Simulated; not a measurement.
# Ga3BiN2: how the settings move a single-point run

How sensitive is a single-point run of Ga3BiN2 to its settings? A reference run comes first, then six runs with altered input. The cell is built on a prototype (ordering on zincblende) and needn't be the phase found in nature.

Program: an electronic-structure code. Level of theory: reference: DFT, r2SCAN, plane waves, PAW. These are calculated values, not measurements.

1 further run of the same task is left out (for a known fault of the program).

## 1. The starting structure

Symmetry: P3m1, No. 156, trigonal system. The conventional cell has a = 3.199 Å, b = 3.199 Å, c = 11.825 Å, α = 90.00°, β = 90.00°, γ = 120.00°. N (site symmetry 3m) has 4 Ga at 1.95 to 1.99 Å as nearest neighbours. N (site symmetry 3m) is surrounded by 4 Ga at 1.95 to 1.96 Å. Around Bi (site symmetry 3m) lie 1 Ga at 2.79 Å and 6 Bi at 3.20 Å. Ga (site symmetry 3m) is surrounded by 4 N at 1.95 Å. Ga (site symmetry 3m) has 3 N at 1.96 Å as nearest neighbours. Ga (site symmetry 3m) has 1 N at 1.99 Å as nearest neighbours.

Coordinates:

```cif
data_structure
_symmetry_space_group_name_H-M 'P3m1'
_symmetry_Int_Tables_number 156
_cell_length_a 3.1992
_cell_length_b 3.1992
_cell_length_c 11.8246
_cell_angle_alpha 90.000
_cell_angle_beta 90.000
_cell_angle_gamma 120.000
_cell_volume 104.81
loop_
_atom_site_label
_atom_site_type_symbol
_atom_site_symmetry_multiplicity
_atom_site_Wyckoff_symbol
_atom_site_fract_x
_atom_site_fract_y
_atom_site_fract_z
_atom_site_occupancy
N1 N 1 a 0.00000 0.00000 0.06026 1
N2 N 1 b 0.33333 0.66667 0.27841 1
Bi1 Bi 1 c 0.66667 0.33333 0.57071 1
Ga1 Ga 1 b 0.33333 0.66667 0.11356 1
Ga2 Ga 1 c 0.66667 0.33333 0.33484 1
Ga3 Ga 1 a 0.00000 0.00000 0.89222 1
```

## 2. Baseline

input.yaml reads:

```yaml
crystal:
  lattice:
    - [3.1991552504, 0.0, 0.0]
    - [-1.5995776252, 2.7705497175, 0.0]
    - [0.0, 0.0, 11.8245641666]
  atoms:
    - { symbol: "N", position: [0.0, 0.0, 0.0602581252] }
    - { symbol: "N", position: [0.3333333333, 0.6666666667, 0.2784101575] }
    - { symbol: Bi, position: [0.6666666667, 0.3333333333, 0.5707114909] }
    - { symbol: Ga, position: [0.3333333333, 0.6666666667, 0.1135570317] }
    - { symbol: Ga, position: [0.6666666667, 0.3333333333, 0.3348391935] }
    - { symbol: Ga, position: [0.0, 0.0, 0.8922240012] }
kpoints:
  mp_grid: { grid: [6, 6, 2] }
hamiltonian:
  xc: r2scan
scf:
  occupations: { method: fermi_dirac, width: 0.02 }
  n_extra_bands: 5
output:
  forces: true
  stress: true
  eigenvalues: true
```

On the command line:

```sh
dft run input.yaml --threads 4 --pin off --max-ram 4608MiB --backend cpu --events-out ev --progress --plain --runs-dir out
```

What it wrote, shortened:

```text
Warning: RAYON_NUM_THREADS=4 ignored (pool sized by the plan → 4); use --threads N
scf.n_extra_bands = 5 over 32 filled bands (N_el = 64.0): the run solves 37 bands
[...]
Pseudopotentials: kind: paw
Pseudopotential: N, paw, valence charge 5, recommended cutoff 500 eV (meta_gga), N.paw
Pseudopotential: Bi, paw, valence charge 15, recommended cutoff 500 eV (meta_gga), Bi.paw
Pseudopotential: Ga, paw, valence charge 13, recommended cutoff 500 eV (meta_gga), Ga.paw
Functional definition: r2SCAN
[...]
Crystal: 6 atoms, lattice volume = 104.806 Å³
Basis set: ecut = 500 eV, 2677 PW (Γ), exchange–correlation on 96×96×360 points (64 copies of the dense FFT grid, shifted against one another)
Bands: 37, of which v1, the nominal top of the filled ones, is band 32 counted from 1 (31 counted from 0)
Symmetry: 6 space group operations
Space group: P3m1 (ITA 156), of the structure as read, at distance tolerance 4.7e-5 Å
k-points: 14 of 72 (time reversal used)
[...]
SCF iter   1: F=—  HF=-24552.644007 eV  |F-HF|=—  |Δ(HF+E_count)|=         —  Δρ=1.04e-2  dr2=2.39e-1  dr2_τ=1.90e-1  ethr=1.77e-3  ⟨swp⟩=7.9  Hψ=2123  notcnv=0
[...]
SCF iter  11: F=-24552.683397 eV  HF=-24552.683397 eV  |F-HF|=3.86e-8  |Δ(HF+E_count)|=   4.15e-7  Δρ=7.46e-6  dr2=6.20e-8  dr2_τ=3.39e-9  ethr=1.56e-10  ⟨swp⟩=9.1  Hψ=2438  notcnv=0
[...]
SCF converged after 11 iterations
Free energy (F): -24552.683397 eV
[...]
E sigma→0 (E₀):  -24552.680903 eV
Entropy (-TS):   -0.004989 eV (-0.831 meV/atom)
Fermi energy:    9.722259 eV
[...]
--- Forces (eV/Å), atoms counted from 1 ---
  atom   1  N     -0.00000000    -0.00000000    -0.09351141
  atom   2  N     -0.00000000    -0.00000000    -0.08810007
  atom   3  Bi    -0.00000000    -0.00000000    -0.04688214
  atom   4  Ga     0.00000000     0.00000000     0.10442444
  atom   5  Ga     0.00000000     0.00000000     0.10348274
  atom   6  Ga     0.00000000     0.00000000     0.02044714
[...]
--- Stress (GPa, compression-positive) ---
        1.612715       0.000000      -0.000000
        0.000000       1.612715      -0.000000
       -0.000000      -0.000000      -0.462588
  P = ⅓ Tr σ = 0.9209 GPa (9.209 kbar)
--- Band table (eV; the first three rows and the last of 14) ---
[...]
```

Run time: 8.4 s. Hardware: 4 threads of Arm Neoverse N1, shared host; peak memory 0.58 GiB.

## 3. Changed: mp_grid.grid [8, 8, 1]

Changes to input.yaml since step 2:

```diff
@@ -13,3 +13,3 @@
 kpoints:
-  mp_grid: { grid: [6, 6, 2] }
+  mp_grid: { grid: [8, 8, 1] }
 hamiltonian:
```

On the command line:

```sh
dft run input.yaml --threads 4 --pin off --max-ram 4608MiB --backend cpu --events-out ev --progress --plain --runs-dir out
```

What it wrote, shortened:

```text
Warning: RAYON_NUM_THREADS=4 ignored (pool sized by the plan → 4); use --threads N
scf.n_extra_bands = 5 over 32 filled bands (N_el = 64.0): the run solves 37 bands
[...]
[... 5 set-up lines as earlier in the session ...]
[...]
Crystal: 6 atoms, lattice volume = 104.806 Å³
Basis set: ecut = 500 eV, 2677 PW (Γ), exchange–correlation on 96×96×360 points (64 copies of the dense FFT grid, shifted against one another)
Bands: 37, of which v1, the nominal top of the filled ones, is band 32 counted from 1 (31 counted from 0)
[... 2 set-up lines as earlier in the session ...]
[...]
SCF iter  10: F=-24552.869154 eV  HF=-24552.869154 eV  |F-HF|=7.83e-8  |Δ(HF+E_count)|=   1.44e-6  Δρ=6.54e-6  dr2=4.51e-8  dr2_τ=1.48e-9  ethr=1.56e-10  ⟨swp⟩=9.0  Hψ=1700  notcnv=0
[...]
SCF converged after 10 iterations
Free energy (F): -24552.869154 eV
[...]
E sigma→0 (E₀):  -24552.867948 eV
Entropy (-TS):   -0.002413 eV (-0.402 meV/atom)
Fermi energy:    9.202588 eV
[...]
--- Forces (eV/Å), atoms counted from 1 ---
  atom   1  N     -0.00000000    -0.00000000    -0.01768674
  atom   2  N     -0.00000000    -0.00000000    -0.05771328
  atom   3  Bi    -0.00000000    -0.00000000     0.03863254
  atom   4  Ga     0.00000000     0.00000000     0.03111163
  atom   5  Ga     0.00000000     0.00000000     0.10177098
  atom   6  Ga     0.00000000     0.00000000    -0.09609216
[...]
--- Stress (GPa, compression-positive) ---
       -0.358509       0.000000      -0.000000
        0.000000      -0.358509      -0.000000
       -0.000000      -0.000000       0.105329
  P = ⅓ Tr σ = -0.2039 GPa (-2.039 kbar)
--- Band table (eV; the first three rows and the last of 10) ---
[...]
```

It took 6.5 s on 4 threads of Arm Neoverse N1, shared host; peak memory 0.58 GiB.

Changing the k-point mesh moves the energy by -31.0 meV/atom, and the pressure goes from 0.9 to -0.2 GPa. Sampling errors of the energy have no fixed sign.

## 4. Changing settings: occupations.method cold, occupations.width 0.2

Changes to input.yaml since step 2:

```diff
@@ -17,3 +17,3 @@
 scf:
-  occupations: { method: fermi_dirac, width: 0.02 }
+  occupations: { method: cold, width: 0.2 }
   n_extra_bands: 5
```

On the command line:

```sh
dft run input.yaml --threads 4 --pin off --max-ram 4608MiB --backend cpu --events-out ev --progress --plain --runs-dir out
```

What it wrote, shortened:

```text
Warning: RAYON_NUM_THREADS=4 ignored (pool sized by the plan → 4); use --threads N
scf.n_extra_bands = 5 over 32 filled bands (N_el = 64.0): the run solves 37 bands
[...]
[... 5 set-up lines as earlier in the session ...]
[...]
Crystal: 6 atoms, lattice volume = 104.806 Å³
Basis set: ecut = 500 eV, 2677 PW (Γ), exchange–correlation on 96×96×360 points (64 copies of the dense FFT grid, shifted against one another)
Bands: 37, of which v1, the nominal top of the filled ones, is band 32 counted from 1 (31 counted from 0)
[... 2 set-up lines as earlier in the session ...]
[...]
SCF converged after 9 iterations
Stability not checked: this state was not tested for a lower state beside it, because cold or Methfessel-Paxton smearing, or corrected tetrahedra, fill the levels in a way that the test cannot read (fill_not_monotonic; see scf.lower_state_search)
Free energy (F): -24552.692933 eV
[...]
E sigma→0 (E₀):  -24552.689860 eV
Entropy (-TS):   -0.009217 eV (-1.536 meV/atom)
Fermi energy:    9.655086 eV
[...]
--- Forces (eV/Å), atoms counted from 1 ---
  atom   1  N     -0.00000000    -0.00000000    -0.10036962
  atom   2  N     -0.00000000    -0.00000000    -0.09507316
  atom   3  Bi    -0.00000000     0.00000000    -0.05026983
  atom   4  Ga     0.00000000     0.00000000     0.11007885
  atom   5  Ga     0.00000000     0.00000000     0.10573648
  atom   6  Ga     0.00000000     0.00000000     0.03002714
[...]
--- Stress (GPa, compression-positive) ---
        1.642490       0.000000      -0.000000
        0.000000       1.642490      -0.000000
       -0.000000      -0.000000      -0.466810
  P = ⅓ Tr σ = 0.9394 GPa (9.394 kbar)
--- Band table (eV; the first three rows and the last of 14) ---
[...]
```

Run time: 7.5 s. Hardware: 4 threads of Arm Neoverse N1, shared host; peak memory 0.57 GiB.

Changing the smearing moves the energy by -1.5 meV/atom (σ→0 values). Cost: 9 SCF cycles against 11.

## 5. The same system, input altered

Changes to input.yaml since step 2:

```diff
@@ -19,2 +19,3 @@
   n_extra_bands: 5
+  max_iter: 94
 output:
@@ -23 +24,4 @@
   eigenvalues: true
+magnetization:
+  spin_polarized: true
+  initial_magnetization: 2.0
```

On the command line:

```sh
dft run input.yaml --threads 4 --pin off --max-ram 4608MiB --backend cpu --events-out ev --progress --plain --runs-dir out
```

What it wrote, shortened:

```text
Warning: the band count 37 (scf.n_extra_bands) hosts the net moment |M| = 2.0000 μB (N_el = 64) but caps the reachable moment at 2·n_bands − N_el = 10.0000 μB, below the 40 bands that the automatic rule leaves for it — a moment growing past the seed, or the majority channel's smearing [...]
Warning: RAYON_NUM_THREADS=4 ignored (pool sized by the plan → 4); use --threads N
scf.n_extra_bands = 5 over 32 filled bands (N_el = 64.0): the run solves 37 bands
[...]
[... 5 set-up lines as earlier in the session ...]
[...]
Crystal: 6 atoms, lattice volume = 104.806 Å³
Basis set: ecut = 500 eV, 2677 PW (Γ), exchange–correlation on 96×96×360 points (64 copies of the dense FFT grid, shifted against one another)
[...]
Spin contamination: 0.0001 ħ² per cell (⟨S²⟩ above its minimum at these occupations)
Per-site moments (μB) at R_I (Å): [(0.001456510177598466, 0.8050335968392057), (0.0005625736013901357, 0.8040930001857561), (0.012345988062601797, 1.1504984352384837), (0.0006117391813557338, 0.8040930001857561), (-0.00010897949515075436, 0.8100929056461085), (0.009340319065003875, [...]
Free energy (F): -24552.683738 eV
[...]
E sigma→0 (E₀):  -24552.681786 eV
Entropy (-TS):   -0.003903 eV (-0.651 meV/atom)
Fermi energy:    9.709135 eV
[...]
--- Forces (eV/Å), atoms counted from 1 ---
  atom   1  N     -0.00000000    -0.00000000    -0.08758842
  atom   2  N     -0.00000000    -0.00000000    -0.08180607
  atom   3  Bi    -0.00000000    -0.00000000    -0.04529468
  atom   4  Ga     0.00000000     0.00000000     0.09818786
  atom   5  Ga     0.00000000     0.00000000     0.09702508
  atom   6  Ga     0.00000000     0.00000000     0.01950286
[...]
--- Stress (GPa, compression-positive) ---
        1.590138       0.000000      -0.000000
        0.000000       1.590138      -0.000000
       -0.000000      -0.000000      -0.438464
  P = ⅓ Tr σ = 0.9139 GPa (9.139 kbar)
--- Band table (eV; the first three rows and the last of 28) ---
[...]
```

Wall time 34 s (4 threads of Arm Neoverse N1, shared host); peak memory 0.62 GiB.

## 6. Checking the result

This run ends as converged, with warnings (moment headroom below auto, seeded moment not kept, stability check not made). Its log warns: «the band count 37 (scf.n_extra_bands) hosts the net moment |M| = 2.0000 μB (N_el = 64) but caps the reachable moment at 2·n_bands − N_el = 10.0000 μB ...»

In the input, magnetization.spin_polarized is true; magnetization.initial_magnetization is 2.0. The moment was given up during the SCF, as the warning says. The run ends with a total moment of 0.10 μB.

To undo it: delete magnetization.spin_polarized and magnetization.initial_magnetization (the default then holds).

Changing the spin polarisation moves the energy by -0.1 meV/atom, and the absolute moment goes from 0.00 to 0.10 μB. The runs ended in different states; this one is the lower. Cost: 26 SCF cycles against 11, 34 s against 8.4 s.

## 7. Changing settings: xc_grid 1

Changes to input.yaml since step 2:

```diff
@@ -23 +23,3 @@
   eigenvalues: true
+basis:
+  xc_grid: 1
```

On the command line:

```sh
dft run input.yaml --threads 4 --pin off --max-ram 4608MiB --backend cpu --events-out ev --progress --plain --runs-dir out
```

What it wrote, shortened:

```text
Warning: RAYON_NUM_THREADS=4 ignored (pool sized by the plan → 4); use --threads N
scf.n_extra_bands = 5 over 32 filled bands (N_el = 64.0): the run solves 37 bands
[...]
[... 5 set-up lines as earlier in the session ...]
[...]
Crystal: 6 atoms, lattice volume = 104.806 Å³
Basis set: ecut = 500 eV, 2677 PW (Γ)
Bands: 37, of which v1, the nominal top of the filled ones, is band 32 counted from 1 (31 counted from 0)
[... 2 set-up lines as earlier in the session ...]
k-points: 14 of 72 (time reversal used)
[...]
SCF iter  11: F=-24552.685676 eV  HF=-24552.685676 eV  |F-HF|=4.19e-8  |Δ(HF+E_count)|=   4.29e-7  Δρ=7.48e-6  dr2=6.21e-8  dr2_τ=3.40e-9  ethr=1.56e-10  ⟨swp⟩=9.1  Hψ=2426  notcnv=0
[...]
SCF converged after 11 iterations
Free energy (F): -24552.685676 eV
[...]
E sigma→0 (E₀):  -24552.683182 eV
Entropy (-TS):   -0.004989 eV (-0.831 meV/atom)
Fermi energy:    9.722423 eV
[...]
--- Forces (eV/Å), atoms counted from 1 ---
  atom   1  N     -0.00000000    -0.00000000    -0.09215227
  atom   2  N     -0.00000000    -0.00000000    -0.08694696
  atom   3  Bi    -0.00000000    -0.00000000    -0.04266477
  atom   4  Ga     0.00000000     0.00000000     0.11295787
  atom   5  Ga     0.00000000     0.00000000     0.10615540
  atom   6  Ga     0.00000000     0.00000000     0.02110693
[...]
--- Stress (GPa, compression-positive) ---
        1.640957       0.000000      -0.000000
       -0.000000       1.640957      -0.000000
       -0.000000      -0.000000      -0.465172
  P = ⅓ Tr σ = 0.9389 GPa (9.389 kbar)
--- Band table (eV; the first three rows and the last of 14) ---
[...]
```

It took 7.6 s on 4 threads of Arm Neoverse N1, shared host; peak memory 0.44 GiB.

Changing the numerical grids leaves the energy as it was (-0.4 meV/atom).

## 8. Changing settings: occupations.method methfessel_paxton, occupations.width 0.05

Changes to input.yaml since step 2:

```diff
@@ -17,3 +17,3 @@
 scf:
-  occupations: { method: fermi_dirac, width: 0.02 }
+  occupations: { method: methfessel_paxton, width: 0.05 }
   n_extra_bands: 5
```

On the command line:

```sh
dft run input.yaml --threads 4 --pin off --max-ram 4608MiB --backend cpu --events-out ev --progress --plain --runs-dir out
```

What it wrote, shortened:

```text
Warning: RAYON_NUM_THREADS=4 ignored (pool sized by the plan → 4); use --threads N
scf.n_extra_bands = 5 over 32 filled bands (N_el = 64.0): the run solves 37 bands
[...]
[... 5 set-up lines as earlier in the session ...]
[...]
Crystal: 6 atoms, lattice volume = 104.806 Å³
Basis set: ecut = 500 eV, 2677 PW (Γ), exchange–correlation on 96×96×360 points (64 copies of the dense FFT grid, shifted against one another)
Bands: 37, of which v1, the nominal top of the filled ones, is band 32 counted from 1 (31 counted from 0)
[... 2 set-up lines as earlier in the session ...]
[...]
SCF converged after 12 iterations
Stability not checked: this state was not tested for a lower state beside it, because cold or Methfessel-Paxton smearing, or corrected tetrahedra, fill the levels in a way that the test cannot read (fill_not_monotonic; see scf.lower_state_search)
Free energy (F): -24552.680684 eV
[...]
E sigma→0 (E₀):  -24552.680459 eV
Entropy (-TS):   -0.000903 eV (-0.150 meV/atom)
Fermi energy:    9.729575 eV
[...]
--- Forces (eV/Å), atoms counted from 1 ---
  atom   1  N     -0.00000000    -0.00000000    -0.09921147
  atom   2  N     -0.00000000    -0.00000000    -0.09441283
  atom   3  Bi    -0.00000000    -0.00000000    -0.04959791
  atom   4  Ga     0.00000000     0.00000000     0.11151275
  atom   5  Ga     0.00000000     0.00000000     0.11192196
  atom   6  Ga     0.00000000     0.00000000     0.01982480
[...]
--- Stress (GPa, compression-positive) ---
        1.648428       0.000000      -0.000000
        0.000000       1.648428      -0.000000
       -0.000000      -0.000000      -0.489614
  P = ⅓ Tr σ = 0.9357 GPa (9.357 kbar)
--- Band table (eV; the first three rows and the last of 14) ---
[...]
```

Wall time 9.1 s (4 threads of Arm Neoverse N1, shared host); peak memory 0.57 GiB.

Changing the smearing leaves the energy as it was (+0.1 meV/atom). Cost: 12 SCF cycles against 11.

## 9. Changing settings: mixing.beta 0.05

Changes to input.yaml since step 2:

```diff
@@ -19,2 +19,4 @@
   n_extra_bands: 5
+  mixing: { beta: 0.05 }
+  max_iter: 92
 output:
```

On the command line:

```sh
dft run input.yaml --threads 4 --pin off --max-ram 4608MiB --backend cpu --events-out ev --progress --plain --runs-dir out
```

What it wrote, shortened:

```text
Warning: RAYON_NUM_THREADS=4 ignored (pool sized by the plan → 4); use --threads N
scf.n_extra_bands = 5 over 32 filled bands (N_el = 64.0): the run solves 37 bands
[...]
[... 5 set-up lines as earlier in the session ...]
[...]
Crystal: 6 atoms, lattice volume = 104.806 Å³
Basis set: ecut = 500 eV, 2677 PW (Γ), exchange–correlation on 96×96×360 points (64 copies of the dense FFT grid, shifted against one another)
Bands: 37, of which v1, the nominal top of the filled ones, is band 32 counted from 1 (31 counted from 0)
[... 2 set-up lines as earlier in the session ...]
[...]
SCF iter  12: F=-24552.683397 eV  HF=-24552.683397 eV  |F-HF|=2.97e-8  |Δ(HF+E_count)|=   2.36e-7  Δρ=6.02e-6  dr2=4.53e-8  dr2_τ=2.56e-9  ethr=1.56e-10  ⟨swp⟩=9.1  Hψ=2324  notcnv=0
[...]
SCF converged after 12 iterations
Free energy (F): -24552.683397 eV
[...]
E sigma→0 (E₀):  -24552.680902 eV
Entropy (-TS):   -0.004989 eV (-0.832 meV/atom)
Fermi energy:    9.722213 eV
[...]
--- Forces (eV/Å), atoms counted from 1 ---
  atom   1  N     -0.00000000    -0.00000000    -0.09350290
  atom   2  N     -0.00000000    -0.00000000    -0.08802096
  atom   3  Bi    -0.00000000    -0.00000000    -0.04677486
  atom   4  Ga     0.00000000     0.00000000     0.10436303
  atom   5  Ga     0.00000000     0.00000000     0.10343402
  atom   6  Ga     0.00000000     0.00000000     0.02041913
[...]
--- Stress (GPa, compression-positive) ---
        1.612593       0.000000      -0.000000
        0.000000       1.612593      -0.000000
       -0.000000      -0.000000      -0.462785
  P = ⅓ Tr σ = 0.9208 GPa (9.208 kbar)
--- Band table (eV; the first three rows and the last of 14) ---
[...]
```

Wall time 9.2 s (4 threads of Arm Neoverse N1, shared host); peak memory 0.57 GiB.

Same state: the changed mixing leaves the energy within 0.5 meV/atom. Cost: 12 SCF cycles against 11.

## 10. All runs together

| run | ending | energy change | pressure (GPa) | gap (eV) | abs. moment (μB) | force (eV/Å) | cycles | time |
| --- | --- | --- | --- | --- | --- | --- | --- | --- |
| reference | converged | 0 | 0.9 | 0.00 | 0.00 | 0.10 | 11 | 8.4 s |
| 1: mp_grid.grid [8, 8, 1] | converged | -31.0 meV/atom | -0.2 | 0.00 | 0.00 | 0.10 | 10 | 6.5 s |
| 2: occupations.method cold, occupations.width 0.2 | converged | -1.5 meV/atom (σ→0) | 0.9 | 0.00 | 0.00 | 0.11 | 9 | 7.5 s |
| 3: spin_polarized true, initial_magnetization 2.0 | converged | -0.1 meV/atom | 0.9 | - | 0.10 | 0.10 | 26 | 34 s |
| 4: xc_grid 1 | converged | -0.4 meV/atom | 0.9 | 0.00 | 0.00 | 0.11 | 11 | 7.6 s |
| 5: occupations.method methfessel_paxton, occupations.width 0.05 | converged | +0.1 meV/atom (σ→0) | 0.9 | 0.00 | 0.00 | 0.11 | 12 | 9.1 s |
| 6: mixing.beta 0.05 | converged | 0.0 meV/atom | 0.9 | 0.00 | 0.00 | 0.10 | 12 | 9.2 s |

Residual by cycle in the longest SCF loop of each run; runs are numbered as in the table. The quantity is the density residual dr2, in eV.

| cycle | reference | run 1 | run 2 | run 3 | run 4 | run 5 | run 6 |
| --- | --- | --- | --- | --- | --- | --- | --- |
| 1 | 0.239 | 0.143 | 0.248 | 9.52 | 0.239 | 0.231 | 0.239 |
| 3 | 0.0355 | 0.0268 | 0.00867 | 0.989 | 0.0355 | 0.0491 | 0.122 |
| 6 | 7.0e-4 | 1.5e-4 | 8.2e-6 | 0.134 | 7.0e-4 | 0.00311 | 0.00815 |
| 8 | 2.7e-5 | 2.9e-6 | 1.9e-7 | 0.00743 | 2.7e-5 | 1.6e-4 | 1.1e-4 |
| 10 | 3.8e-7 | 4.5e-8 | - | 0.00141 | 3.8e-7 | 2.2e-6 | 1.8e-6 |
| 12 | - | - | - | 9.9e-4 | - | 6.1e-8 | 4.5e-8 |
| 15 | - | - | - | 1.7e-4 | - | - | - |
| 17 | - | - | - | 9.8e-6 | - | - | - |
| 19 | - | - | - | 1.2e-6 | - | - | - |
| 21 | - | - | - | 1.8e-7 | - | - | - |
| 24 | - | - | - | 1.3e-8 | - | - | - |
| 26 | - | - | - | 1.5e-9 | - | - | - |

**Reading.** Of the variants the dearest is «spin_polarized true, initial_magnetization 2.0» (34 s), the cheapest «mp_grid.grid [8, 8, 1]» (6.5 s), on a shared host.
